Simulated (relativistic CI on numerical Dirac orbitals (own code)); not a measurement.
# Og²⁺: one ion under different settings, part 2 of 2

Aim: see what numerical and physical settings do to the SCF, the total energy and the lowest levels of Og²⁺.

Calculated with an in-house relativistic CI code, version 3; Dirac-Coulomb-Breit CI, KLI orbitals optimised for each configuration. Earlier steps stand in the parts before.

### 6 End of the grid 393.9, potential mixing 0.05

Settings, as recorded:

```ini
atom Og  Z=118  charge=2  electrons=116
nucleus A=295  rms_radius_fm=6.1352
hamiltonian dirac-coulomb  breit=on  qed=on  c_scale=1
orbitals kli  potential=per-configuration
slater_scale 1
correlation none
mixing on
grid step=0.0125 r_max=393.9
scf mixing=0.05 start=green max_iterations=150 tolerance=2e-08 node_fill=0.05
configurations
  [Rn] 5f14 6d10 7s2 7p4
  [Rn] 5f14 6d10 7s2 7p3 7d
  [Rn] 5f14 6d10 7s2 7p3 8s
end
```

Result record:

```text
{
  "status": "converged",
  "levels [i, E_cm, J2, conf, term, w_term]": [
    [0, 0, 4, "7p4", "3P", 0.7073],
    [1, 12964.82, 0, "7p4", "1S", 0.614],
    [2, 65311.705, 4, "7p3 8s", "3P*", 0.4568],
    [3, 68949.511, 2, "7p3 8s", "1P*", 0.273],
    [4, 83292.26, 4, "7p3 7d", "3D*", 0.3397],
    [5, 86055.983, 6, "7p3 7d", "3F*", 0.2802],
    [6, 86700.544, 8, "7p3 7d", "3F*", 0.4768],
    [7, 87671.042, 0, "7p3 7d", "3P*", 0.583],
    "... 22 more rows left out ..."
  ],
  "total_energy [Ha]": -54638.155969,
  "n_levels_all": 53,
  "overlap": 4.28238e-11,
  "scf_iterations": [16, 18, 18],
  "orbital_energies [Ha]": {"1s": -8133.3, "2s": -1698.59, "2p1/2": -1665.84, "2p3/2": -1124.34, "3s": -461.864, "3p1/2": -443.642, "3p3/2": -311.547, "3d3/2": -280.904, "3d5/2": -260.037, "4s": -136.612, "4p1/2": -127.175, "4p3/2": -88.8174, "4d3/2": -73.7442, "4d5/2": -67.9461, "4f5/2": -48.3002, "4f7/2": -46.5668, "5s": -38.185, "5p1/2": -33.7724, "5p3/2": -22.4397, "5d3/2": -15.9055, "5d5/2": -14.3737, "5f5/2": -6.5365, "5f7/2": -6.18145, "6s": -8.77862, "6p1/2": -7.04541, "6p3/2": -4.33273, "6d3/2": -2.22473, "6d5/2": -1.97076, "7s": -1.76142, "7p1/2": -1.28909, "7p3/2": -0.89292},
  "configurations [conf, odd, states, E_av_Ha, breit_Ha, qed_Ha]": [
    ["7p4", 0, 15, -54805.19402, 98.99, 68.35],
    ["7p3 7d", 1, 200, -54804.62899, 98.99, 68.35],
    ["7p3 8s", 1, 40, -54804.73455, 98.99, 68.35]
  ],
  "scf_steps of the first configuration [iteration, E_Ha, residual, outer_eigenvalue_Ha]": [
    [1, -54734.69108, 3.72, -1.433],
    [2, -54745.3885, 3.48, -1.362],
    [3, -54801.30095, 0.944, -0.8464],
    [4, -54800.47597, 0.846, -0.8155],
    [5, -54805.1188, 0.175, -0.9235],
    [6, -54805.14042, 0.139, -0.9179],
    [7, -54805.18257, 0.0334, -0.8854],
    [8, -54805.18619, 0.0245, -0.887],
    [9, -54805.19474, 0.00438, -0.8942],
    [10, -54805.19436, 0.00255, -0.8939],
    [11, -54805.19396, 0.00024, -0.8928],
    [12, -54805.194, 6.22e-05, -0.8929],
    [13, -54805.19402, 1.28e-06, -0.8929],
    [14, -54805.19402, 5.08e-07, -0.8929],
    [15, -54805.19402, 2.15e-07, -0.8929],
    [16, -54805.19402, 1.17e-08, -0.8929]
  ]
}
```

Wall time 0.77 s (1 thread, shared host).

### 7 Tolerance 0.0001, start potential bare

Settings: those of step 6 with these lines changed.

```diff
@@ -7,4 +7,4 @@
 mixing on
-grid step=0.0125 r_max=393.9
-scf mixing=0.05 start=green max_iterations=150 tolerance=2e-08 node_fill=0.05
+grid step=0.0125 r_max=131.3
+scf mixing=0.4 start=bare max_iterations=150 tolerance=0.0001 node_fill=0.05
 configurations
```

Result record:

```text
{
  "status": "converged",
  "levels [i, E_cm, J2, conf, term, w_term]": [
    [0, 0, 4, "7p4", "3P", 0.7073],
    [1, 12964.601, 0, "7p4", "1S", 0.614],
    [2, 65305.55, 4, "7p3 8s", "3P*", 0.4568],
    [3, 68944.708, 2, "7p3 8s", "1P*", 0.273],
    [4, 83299.766, 4, "7p3 7d", "3D*", 0.3397],
    [5, 86063.188, 6, "7p3 7d", "3F*", 0.2802],
    [6, 86708.312, 8, "7p3 7d", "3F*", 0.4768],
    [7, 87678.057, 0, "7p3 7d", "3P*", 0.583],
    "... 22 more rows left out ..."
  ],
  "total_energy [Ha]": -54638.155945,
  "n_levels_all": 53,
  "overlap": 4.28251e-11,
  "scf_iterations": [13, 13, 14],
  "orbital_energies [Ha]": {"1s": -8133.3, "2s": -1698.59, "2p1/2": -1665.84, "2p3/2": -1124.34, "3s": -461.864, "3p1/2": -443.642, "3p3/2": -311.547, "3d3/2": -280.904, "3d5/2": -260.038, "4s": -136.612, "4p1/2": -127.175, "4p3/2": -88.8176, "4d3/2": -73.7443, "4d5/2": -67.9462, "4f5/2": -48.3003, "4f7/2": -46.5668, "5s": -38.1851, "5p1/2": -33.7725, "5p3/2": -22.4398, "5d3/2": -15.9056, "5d5/2": -14.3738, "5f5/2": -6.53663, "5f7/2": -6.18157, "6s": -8.77874, "6p1/2": -7.04552, "6p3/2": -4.33282, "6d3/2": -2.2248, "6d5/2": -1.97083, "7s": -1.76148, "7p1/2": -1.28915, "7p3/2": -0.89298},
  "configurations [conf, odd, states, E_av_Ha, breit_Ha, qed_Ha]": [
    ["7p4", 0, 15, -54805.19403, 98.99, 68.35],
    ["7p3 7d", 1, 200, -54804.62898, 98.99, 68.35],
    ["7p3 8s", 1, 40, -54804.73454, 98.99, 68.35]
  ],
  "scf_steps of the first configuration [iteration, E_Ha, residual, outer_eigenvalue_Ha]": [
    [1, -48760.11901, 26.2, -148.6],
    [2, -52977.43046, 16.5, -66.69],
    [3, -53725.21813, 25.2, -1.764],
    [4, -54154.67878, 15.5, -2.308],
    [5, -54764.54768, 2.55, -0.2388],
    [6, -54799.32335, 0.999, -0.827],
    [7, -54802.40888, 0.57, -0.656],
    [8, -54805.09552, 0.135, -0.8116],
    [9, -54805.08099, 0.125, -0.8684],
    [10, -54805.19098, 0.0162, -0.8772],
    [11, -54805.19233, 0.0107, -0.8829],
    [12, -54805.1938, 0.00128, -0.892],
    [13, -54805.19403, 5.3e-05, -0.893]
  ]
}
```

Wall time 0.75 s (1 thread, shared host).

### 8 Slater scale 0

Settings: those of step 7 with these lines changed.

```diff
@@ -4,3 +4,3 @@
 orbitals kli  potential=per-configuration
-slater_scale 1
+slater_scale 0
 correlation none
@@ -8,3 +8,3 @@
 grid step=0.0125 r_max=131.3
-scf mixing=0.4 start=bare max_iterations=150 tolerance=0.0001 node_fill=0.05
+scf mixing=0.4 start=green max_iterations=70 tolerance=2e-08 node_fill=0.05
 configurations
```

Result record:

```text
{
  "status": "converged",
  "levels [i, E_cm, J2, conf, term, w_term]": [
    [0, 0, 4, "7p4", "3P", 0.6667],
    [1, 1.438134, 0, "7p4", "1S", 0.6667],
    [2, 63818.619, 2, "7p3 8s", "1P*", 0.3333],
    [3, 63819.86, 4, "7p3 8s", "3P*", 0.5],
    [4, 85337.462, 6, "7p3 7d", "3F*", 0.2666],
    [5, 85338.049, 2, "7p3 7d", "3D*", 0.3778],
    [6, 85338.137, 4, "7p3 7d", "3D*", 0.3333],
    [7, 85340.007, 0, "7p3 7d", "3P*", 0.6667],
    "... 22 more rows left out ..."
  ],
  "total_energy [Ha]": -54638.149434,
  "n_levels_all": 53,
  "overlap": 4.28265e-11,
  "scf_iterations": [12, 12, 12],
  "orbital_energies [Ha]": {"1s": -8133.3, "2s": -1698.59, "2p1/2": -1665.84, "2p3/2": -1124.34, "3s": -461.864, "3p1/2": -443.642, "3p3/2": -311.547, "3d3/2": -280.904, "3d5/2": -260.037, "4s": -136.612, "4p1/2": -127.175, "4p3/2": -88.8174, "4d3/2": -73.7442, "4d5/2": -67.9461, "4f5/2": -48.3002, "4f7/2": -46.5668, "5s": -38.185, "5p1/2": -33.7724, "5p3/2": -22.4397, "5d3/2": -15.9055, "5d5/2": -14.3737, "5f5/2": -6.5365, "5f7/2": -6.18145, "6s": -8.77862, "6p1/2": -7.04541, "6p3/2": -4.33273, "6d3/2": -2.22473, "6d5/2": -1.97076, "7s": -1.76142, "7p1/2": -1.28909, "7p3/2": -0.89292},
  "configurations [conf, odd, states, E_av_Ha, breit_Ha, qed_Ha]": [
    ["7p4", 0, 15, -54805.19402, 98.99, 68.35],
    ["7p3 7d", 1, 200, -54804.62899, 98.99, 68.35],
    ["7p3 8s", 1, 40, -54804.73455, 98.99, 68.35]
  ],
  "scf_steps of the first configuration [iteration, E_Ha, residual, outer_eigenvalue_Ha]": [
    [1, -54734.69108, 3.72, -1.433],
    [2, -54794.92844, 1.77, -0.969],
    [3, -54803.84072, 0.63, -0.8786],
    [4, -54805.17788, 0.0846, -0.9077],
    [5, -54805.18487, 0.0317, -0.8974],
    [6, -54805.19102, 0.0106, -0.8902],
    [7, -54805.19455, 0.00279, -0.8937],
    [8, -54805.19395, 0.000176, -0.8929],
    [9, -54805.194, 9.98e-05, -0.8929],
    [10, -54805.19402, 1.82e-06, -0.8929],
    [11, -54805.19402, 7.11e-07, -0.8929],
    [12, -54805.19402, 8.79e-09, -0.8929]
  ]
}
```

Wall time 0.62 s (1 thread, shared host).

A bad setting: its result is shown only for the comparison.

### 9 Comparison

The summary covers parts 1 to 2.

| setting | total energy less usual (Ha) | largest shift of a level among the lowest eight of both runs, same label and place (cm⁻¹) | SCF iterations | time | lowest level | kind of change |
| --- | --- | --- | --- | --- | --- | --- |
| usual | 0 | 0 | 36 | 0.64 s | 7p4 [7p3/2^2] J=2 | - |
| node fill 0.01, grid step 0.006 | 0.0295 | 238 | 36 | 1.3 s | 7p4 [7p3/2^2] J=2 | numerical |
| potential mixing 0.7, Slater scale 0.6, nuclear radius 6.7487 | 33.9 | 5090 | 32 | 0.59 s | 7p4 [7p3/2^2] J=2 | unphysical constant |
| end of the grid 393.9, potential mixing 0.05 | 0 | 0 | 52 | 0.77 s | 7p4 [7p3/2^2] J=2 | numerical |
| tolerance 0.0001, start potential bare | 2.41e-05 | 7.77 | 40 | 0.75 s | 7p4 [7p3/2^2] J=2 | numerical |
| Slater scale 0 | 0.00653 | 13000 | 36 | 0.62 s | 7p4 [7p3/2^2] J=2 | unsound |

### 10 Results

| quantity | value |
| --- | --- |
| lowest level, usual settings | 7p4 [7p3/2^2] J=2 |
| total energy | -54638.1560 Ha |
| first excitation | 12964.8 cm⁻¹ |
| runs without a result | 1 |

Among the runs whose levels can be followed, they move most under «Slater scale 0» (unsound), by up to 13000 cm⁻¹. No visible change in the result comes from «end of the grid 393.9, potential mixing 0.05». Only the listed configurations are in the model. In a near-neutral ion this small CI can misplace whole configurations by 10,000 cm⁻¹ or more, above all where the count of f electrons changes. The first configuration was taken from a lighter ion with as many electrons.
